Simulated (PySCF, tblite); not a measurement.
# C₃H₁₀BN: geometry, infrared bands, NMR shifts and spin-spin couplings

Wanted: the infrared bands, NMR shifts and spin-spin couplings of C₃H₁₀BN (`[BH3-][NH2+]CC=C`), by calculation.

Computed with tblite 0.8.0 and PySCF 2.14.0, with density-fitted response routines of our own, on a single molecule in the gas phase. Atoms are numbered from 0 throughout.

## 1. Starting geometry

15 atoms, charge 0, multiplicity 1; geometry from: force field or distance geometry start.

Bonds of the start (Å): B0–N1 1.54, N1–C2 1.46, C2–C3 1.48, C3–C4 1.32, B0–H5 1.20, B0–H6 1.20, B0–H7 1.19, N1–H8 1.04, N1–H9 1.03, C2–H10 1.12, C2–H11 1.12, C3–H12 1.09, C4–H13 1.08, C4–H14 1.09.

## 2. Relaxing the molecule with GFN2-xTB

Job settings and geometry (Å):

```
{"job": {"kind": "relax", "xc": "GFN2-xTB", "basis": "xTB"}, "charge": 0, "multiplicity": 1}
B     -2.071000    -0.051000    -0.118600
N     -0.614100     0.428700    -0.249600
C      0.237600    -0.740900    -0.414000
C      1.685400    -0.460500    -0.361800
C      2.076000     0.783500    -0.136300
H     -2.628000     0.612800     0.708200
H     -2.013000    -1.199400     0.218300
H     -2.664800     0.079400    -1.143600
H     -0.374400     0.879000     0.658500
H     -0.582500     1.057000    -1.062600
H     -0.017700    -1.201400    -1.406600
H      0.000500    -1.510900     0.360000
H      2.408600    -1.264000    -0.462800
H      1.404600     1.616600    -0.020300
H      3.148400     0.979300    -0.096600
```

The run is started by

```sh
> OMP_NUM_THREADS=1 python probes_run.py task.json out
```

This one command runs all jobs of the session in turn.

Standard output:

```text
step      E/eV     max force
  0    -425.12723    2.085
  1    -425.26447    1.127
  2    -425.33372    0.713
  3    -425.38474    0.718
  4    -425.41601    0.579
  5    -425.44253    0.443
  6    -425.46359    0.342
  7    -425.47492    0.350
  8    -425.48947    0.297
  9    -425.50078    0.332
 10    -425.50850    0.214
 11    -425.51349    0.198
 12    -425.51910    0.189
 13    -425.52595    0.299
 14    -425.53150    0.269
 15    -425.53440    0.129
 16    -425.53601    0.091
 17    -425.53722    0.084
 18    -425.53818    0.097
 19    -425.53893    0.057
 20    -425.53967    0.087
 21    -425.54075    0.121
 22    -425.54228    0.135
 23    -425.54402    0.130
 24    -425.54570    0.103
 25    -425.54773    0.115
 26    -425.55115    0.212
 27    -425.55711    0.321
 28    -425.56466    0.354
 29    -425.57269    0.240
 30    -425.57909    0.154
 31    -425.58283    0.149
 32    -425.58669    0.190
 33    -425.58969    0.171
 34    -425.59082    0.198
 35    -425.59317    0.088
 36    -425.59414    0.076
 37    -425.59522    0.061
 38    -425.59587    0.066
 39    -425.59655    0.068
 40    -425.59725    0.058
 41    -425.59790    0.053
 42    -425.59823    0.043
 43    -425.59839    0.034
 44    -425.59853    0.025
 45    -425.59866    0.027
 46    -425.59874    0.018
 47    -425.59879    0.022
 48    -425.59884    0.023
 49    -425.59891    0.025
 50    -425.59900    0.026
 51    -425.59909    0.032
 52    -425.59920    0.033
 53    -425.59934    0.032
 54    -425.59957    0.047
 55    -425.59986    0.054
 56    -425.60018    0.051
 57    -425.60050    0.057
 58    -425.60082    0.045
 59    -425.60114    0.038
 60    -425.60137    0.030
 61    -425.60151    0.028
 62    -425.60160    0.025
 63    -425.60169    0.021
 64    -425.60176    0.017
 65    -425.60180    0.012
 66    -425.60183    0.010
 67    -425.60185    0.012
 68    -425.60189    0.014
 69    -425.60192    0.016
 70    -425.60196    0.020
 71    -425.60199    0.022
 72    -425.60204    0.021
 73    -425.60212    0.022
 74    -425.60223    0.023
 75    -425.60232    0.024
 76    -425.60239    0.019
 77    -425.60245    0.016
 78    -425.60250    0.014
 79    -425.60254    0.008
```

The steps of the relaxation: (not every step is listed)

```csv
step,energy from step 0 (eV),largest force (eV/Å)
0,0.0000,2.0852
1,-0.1372,1.1267
2,-0.2065,0.7129
3,-0.2575,0.7181
4,-0.2888,0.5792
5,-0.3153,0.4426
6,-0.3364,0.3424
7,-0.3477,0.3503
8,-0.3622,0.2968
14,-0.4043,0.2690
20,-0.4124,0.0873
26,-0.4239,0.2120
32,-0.4595,0.1902
38,-0.4686,0.0657
44,-0.4713,0.0254
50,-0.4718,0.0260
56,-0.4730,0.0513
62,-0.4744,0.0246
68,-0.4747,0.0142
74,-0.4750,0.0228
75,-0.4751,0.0235
76,-0.4752,0.0187
77,-0.4752,0.0156
78,-0.4753,0.0139
79,-0.4753,0.0078
```

Distances of close pairs at the start and the end, largest changes first:

```
  bond  before (Å)  after (Å)  change (Å)
 B0–N1       1.539      1.644      +0.105
C2–H10       1.124      1.095      -0.029
 N1–H8       1.042      1.015      -0.026
 C2–C3       1.476      1.498      +0.023
C2–H11       1.117      1.095      -0.022
C4–H14       1.091      1.076      -0.015
 N1–H9       1.028      1.015      -0.013
 B0–H6       1.198      1.192      -0.006
```

The next job starts from the end point, and lists it.

## 3. Vibrational analysis with GFN2-xTB

Job settings and geometry (Å):

```
{"job": {"kind": "ir", "xc": "GFN2-xTB", "basis": "xTB"}, "charge": 0, "multiplicity": 1}
B     -2.236389    -0.088468    -0.124329
N     -0.648011     0.335079    -0.093423
C      0.262461    -0.742669    -0.456281
C      1.713795    -0.370415    -0.454345
C      2.217764     0.810469    -0.146254
H     -2.828256     0.897602     0.191726
H     -2.357841    -0.973634     0.664308
H     -2.467658    -0.426676    -1.243485
H     -0.450576     0.662179     0.847427
H     -0.543879     1.114927    -0.735426
H     -0.023685    -1.102198    -1.449920
H      0.094341    -1.573274     0.236992
H      2.371362    -1.180407    -0.738858
H      1.614212     1.654479     0.146408
H      3.277947     0.990996    -0.172109
```

Standard output:

```text
mode    cm-1     km/mol
  1      90.4     29.37
  2     137.2      1.01
  3     187.2     18.80
  4     200.0      3.89
  5     298.5      3.95
  6     528.5     13.23
  7     554.0      4.34
  8     654.7     16.76
  9     697.6     16.63
 10     876.9     42.31
 11     878.7     34.65
 12     902.3      1.95
 13     958.2      2.83
 14     982.4     57.99
 15    1018.2     18.31
 16    1020.1     14.60
 17    1092.6      0.03
 18    1128.5    101.51
 19    1138.5     74.84
 20    1160.9    230.52
 21    1255.8     39.24
 22    1256.3     41.33
 23    1275.5      0.87
 24    1284.3      0.39
 25    1317.6      5.56
 26    1423.4      1.91
 27    1453.7     21.67
 28    1523.4     29.63
 29    1718.1     13.74
 30    2437.0    317.15
 31    2443.3    315.29
 32    2464.7    125.23
 33    2947.0      8.35
 34    2969.9     13.26
 35    3070.7     19.64
 36    3100.1     33.44
 37    3135.3     29.74
 38    3380.8      2.98
 39    3393.1      2.73
```

Which atoms move in the most intense modes:

```
cm⁻¹  km/mol                      atoms
 877    42.3  H5 36 %, H7 13 %, B0 12 %
 982    58.0  H6 22 %, H7 22 %, B0 13 %
1128   101.5  H8 32 %, H9 32 %, N1 20 %
1138    74.8           C2 24 %, N1 20 %
1161   230.5  H6 23 %, H7 23 %, H5 23 %
2437   317.1           H5 71 %, H7 12 %
2443   315.3           H6 46 %, H7 44 %
2465   125.2  H6 39 %, H7 37 %, H5 22 %
```

## 4. Nuclear shieldings: PBE0/pcSseg-1

Same as in step 3 but for these lines:

```diff
@@ -1,2 +1,2 @@
-{"job": {"kind": "ir", "xc": "GFN2-xTB", "basis": "xTB"}, "charge": 0, "multiplicity": 1}
+{"job": {"kind": "nmr", "xc": "PBE0", "basis": "pcSseg-1"}, "charge": 0, "multiplicity": 1}
 B     -2.236389    -0.088468    -0.124329
```

With the program's defaults for keys left out, this is: GIAO PBE0/pcSseg-1 NMR shielding, non-relativistic, gas phase.

Standard output:

```text
coarse grid: 11608 points
cycle   1  E = -199.5478801110  dE =  3.816e-01  |g| = 4.145e-01  |ddm| = 3.167e+00
cycle   2  E = -199.5669396634  dE = -1.906e-02  |g| = 3.563e-01  |ddm| = 8.359e-01
cycle   3  E = -199.6040105630  dE = -3.707e-02  |g| = 5.931e-02  |ddm| = 3.543e-01
cycle   4  E = -199.6046236120  dE = -6.130e-04  |g| = 3.295e-02  |ddm| = 7.161e-02
cycle   5  E = -199.6049048061  dE = -2.812e-04  |g| = 5.594e-03  |ddm| = 2.902e-02
cycle   6  E = -199.6049112255  dE = -6.419e-06  |g| = 2.043e-03  |ddm| = 5.346e-03
final grid: 109544 points
cycle   7  E = -199.6316691252  dE = -4.708e-05  |g| = 6.993e-03  |ddm| = 2.921e-02
cycle   8  E = -199.6316689201  dE =  2.051e-07  |g| = 7.149e-03  |ddm| = 1.211e-02
cycle   9  E = -199.6316823641  dE = -1.344e-05  |g| = 9.714e-04  |ddm| = 6.253e-03
cycle  10  E = -199.6316825846  dE = -2.205e-07  |g| = 2.573e-04  |ddm| = 8.795e-04
cycle  11  E = -199.6316826001  dE = -1.547e-08  |g| = 8.080e-05  |ddm| = 2.379e-04
cycle  12  E = -199.6316826016  dE = -1.499e-09  |g| = 2.197e-05  |ddm| = 7.166e-05
cycle  13  E = -199.6316826017  dE = -9.112e-11  |g| = 4.830e-06  |ddm| = 1.556e-05
converged SCF energy = -199.6316826017

GIAO shielding tensors (ppm)
atom      isotropic    diamagn.    paramagn.     s11        s22        s33       span
  0 B      124.010     187.145     -63.135    107.343    109.121    155.567     48.224
  1 N      216.294     320.944    -104.650    198.033    215.171    235.677     37.644
  2 C      133.423     247.268    -113.845    114.823    123.722    161.725     46.902
  3 C       41.168     256.644    -215.476    -78.988     46.342    156.150    235.138
  4 C       70.171     255.858    -185.687    -43.242     75.988    177.768    221.009
  5 H       29.545      29.651      -0.106     26.552     27.720     34.364      7.812
  6 H       29.749      29.902      -0.153     27.058     27.798     34.390      7.332
  7 H       29.753      29.829      -0.076     27.054     27.819     34.387      7.332
  8 H       28.860      34.257      -5.397     21.760     26.997     37.822     16.062
  9 H       28.869      33.506      -4.637     21.740     27.068     37.799     16.059
 10 H       28.144      30.423      -2.279     23.538     28.266     32.627      9.088
 11 H       28.138      30.801      -2.663     23.605     28.180     32.628      9.022
 12 H       25.340      29.635      -4.295     23.672     24.844     27.506      3.834
 13 H       26.538      33.225      -6.688     23.355     25.300     30.958      7.603
 14 H       26.222      28.278      -2.056     24.042     25.066     29.557      5.516
```

Run time: 52 s. Hardware: 1 thread of Intel Xeon at 2.50GHz, shared host; peak memory 0.63 GiB.

The references, computed at this level on geometries of the same kind, shield at (ppm): 1H TMS 31.72, 13C TMS 186.9, 15N NH3 267.7, 11B BF3·OEt2 100.1. Their shielding less the atom's gives the shift. The references are single molecules in the gas phase, so shifts against H2O, NH3, PH3, H3PO4 or CFCl3 are not on the usual liquid scales and can be off by tens of ppm. Atoms listed in one row are averaged.

| atoms | environment | σ (ppm) | δ (ppm) | δ scaled to CDCl3 |
| --- | --- | --- | --- | --- |
| C3 | alkene CH | 41.2 | 145.8 | 140.3 |
| C4 | terminal =CH2 carbon | 70.2 | 116.8 | 112.0 |
| C2 | allylic sp3 CH2 bonded to N | 133.4 | 53.5 | 50.3 |
| H12 | hydrogen on an alkene CH | 25.34 | 6.38 | 6.12 |
| H14 | hydrogen on a terminal =CH2 carbon | 26.22 | 5.50 | 5.29 |
| H13 | hydrogen on a terminal =CH2 carbon | 26.54 | 5.18 | 4.99 |
| H10, H11 | hydrogen on an allylic sp3 CH2 bonded to N | 28.14 | 3.58 | 3.48 |
| H8, H9 | hydrogen on a donor nitrogen of a Lewis adduct | 28.86 | 2.85 | – |
| H5, H6, H7 | hydrogen on a boron bonded to N | 29.68 | 2.03 | – |
| B0 | boron bonded to N, 3 H | 124.0 | -23.9 | – |
| N1 | donor nitrogen of a Lewis adduct | 216.3 | 51.4 | – |

The scaled column applies a straight-line fit of computed shieldings to shifts measured in CDCl3 (root-mean-square error 0.16 ppm for H, 1.9 ppm for C).

Charges from the same density, by scheme (e):

| atoms | Mulliken | IAO | Hirshfeld | ESP fit |
| --- | --- | --- | --- | --- |
| B0 | -0.10 | -0.40 | -0.10 | -0.08 |
| N1 | -0.42 | -0.27 | -0.04 | -0.20 |
| C2 | 0.00 | -0.16 | 0.01 | 0.16 |
| C3 | -0.25 | -0.14 | -0.04 | -0.18 |
| C4 | -0.16 | -0.33 | -0.11 | -0.45 |

Mayer bond orders: B0–N1 0.60, N1–C2 0.94, C2–C3 1.04, C3–C4 1.98.

Orbitals, density, ELF and potential are computed afterwards from the orbital file.

Frontier orbitals at PBE0/pcSseg-1, with the share of their density that lies nearest to each atom:

```
orbital  energy (eV)                                               lies on
   HOMO        -7.77                             H7 41 %; H6 29 %; B0 18 %
   LUMO        -0.33  C3, C4 about 31 % each; H12, H13, H14 about 9 % each
```

ELF in a plane through or near 9 of the atoms.

Values, 10 rows by 14 columns:
```
0.00 0.00 0.00 0.00 0.00 0.00 0.00 0.00 0.00 0.00 0.00 0.00 0.00 0.00
0.00 0.00 0.00 0.00 0.00 0.01 0.00 0.00 0.00 0.00 0.00 0.00 0.00 0.00
0.00 0.00 0.00 0.01 0.51 0.98 0.06 0.00 0.00 0.53 0.96 0.36 0.00 0.00
0.00 0.00 0.65 0.79 0.75 1.00 0.08 0.29 0.09 0.86 1.00 0.97 0.02 0.00
0.00 0.00 0.99 1.00 0.59 0.56 0.03 0.49 0.82 0.32 0.94 0.52 0.01 0.00
0.00 0.00 0.33 0.41 0.62 0.31 0.75 0.90 0.75 0.08 0.31 0.05 0.00 0.00
0.00 0.00 0.00 0.15 0.97 0.63 0.63 0.56 0.03 0.34 0.27 0.04 0.00 0.00
0.00 0.00 0.00 0.62 1.00 0.73 0.09 0.32 0.02 0.04 0.05 0.00 0.00 0.00
0.00 0.00 0.00 0.00 0.24 0.02 0.00 0.01 0.00 0.00 0.00 0.00 0.00 0.00
0.00 0.00 0.00 0.00 0.00 0.00 0.00 0.00 0.00 0.00 0.00 0.00 0.00 0.00
```
The map spans 11.9 Å across and 8.3 Å up, centred on the molecule. Atoms in the plane (x, y in Å): B0 (2.2, 0.1), N1 (0.6, 0.4), C2 (-0.2, -0.8), C3 (-1.7, -0.6), C4 (-2.3, 0.6), H5 (2.7, 1.2), H12 (-2.3, -1.5), H13 (-1.8, 1.6), H14 (-3.4, 0.7).

log10 of the density (e/Å³) in the same plane.

Ten even steps from '0' (-4.0) to '9' (1.7):
```
0000000000000000000000000000
0000000000000000000000000000
0000000111111000011111100000
0000011223322111122222210000
0000122344443222233443321000
0001234456654344344554321000
0012345567764455555665432100
0013456777755567656776432100
0013467788655678766765432100
0013456777765679768865431000
0012345667776777667765421000
0001234567977976556655321000
0000124577767776455554321000
0000124577656665444443210000
0000023556545554333332210000
0000012344433443322221100000
0000001233222222211110000000
0000000111111111000000000000
0000000000000000000000000000
0000000000000000000000000000
```
The map spans 11.9 Å across and 8.3 Å up, centred on the molecule. Atoms in the plane (x, y in Å): B0 (2.2, 0.1), N1 (0.6, 0.4), C2 (-0.2, -0.8), C3 (-1.7, -0.6), C4 (-2.3, 0.6), H5 (2.7, 1.2), H12 (-2.3, -1.5), H13 (-1.8, 1.6), H14 (-3.4, 0.7).

On the surface of density 0.002 e/bohr³ the electrostatic potential runs from -1.66 to 2.24 V.

(Part 1 of 2 ends here.)
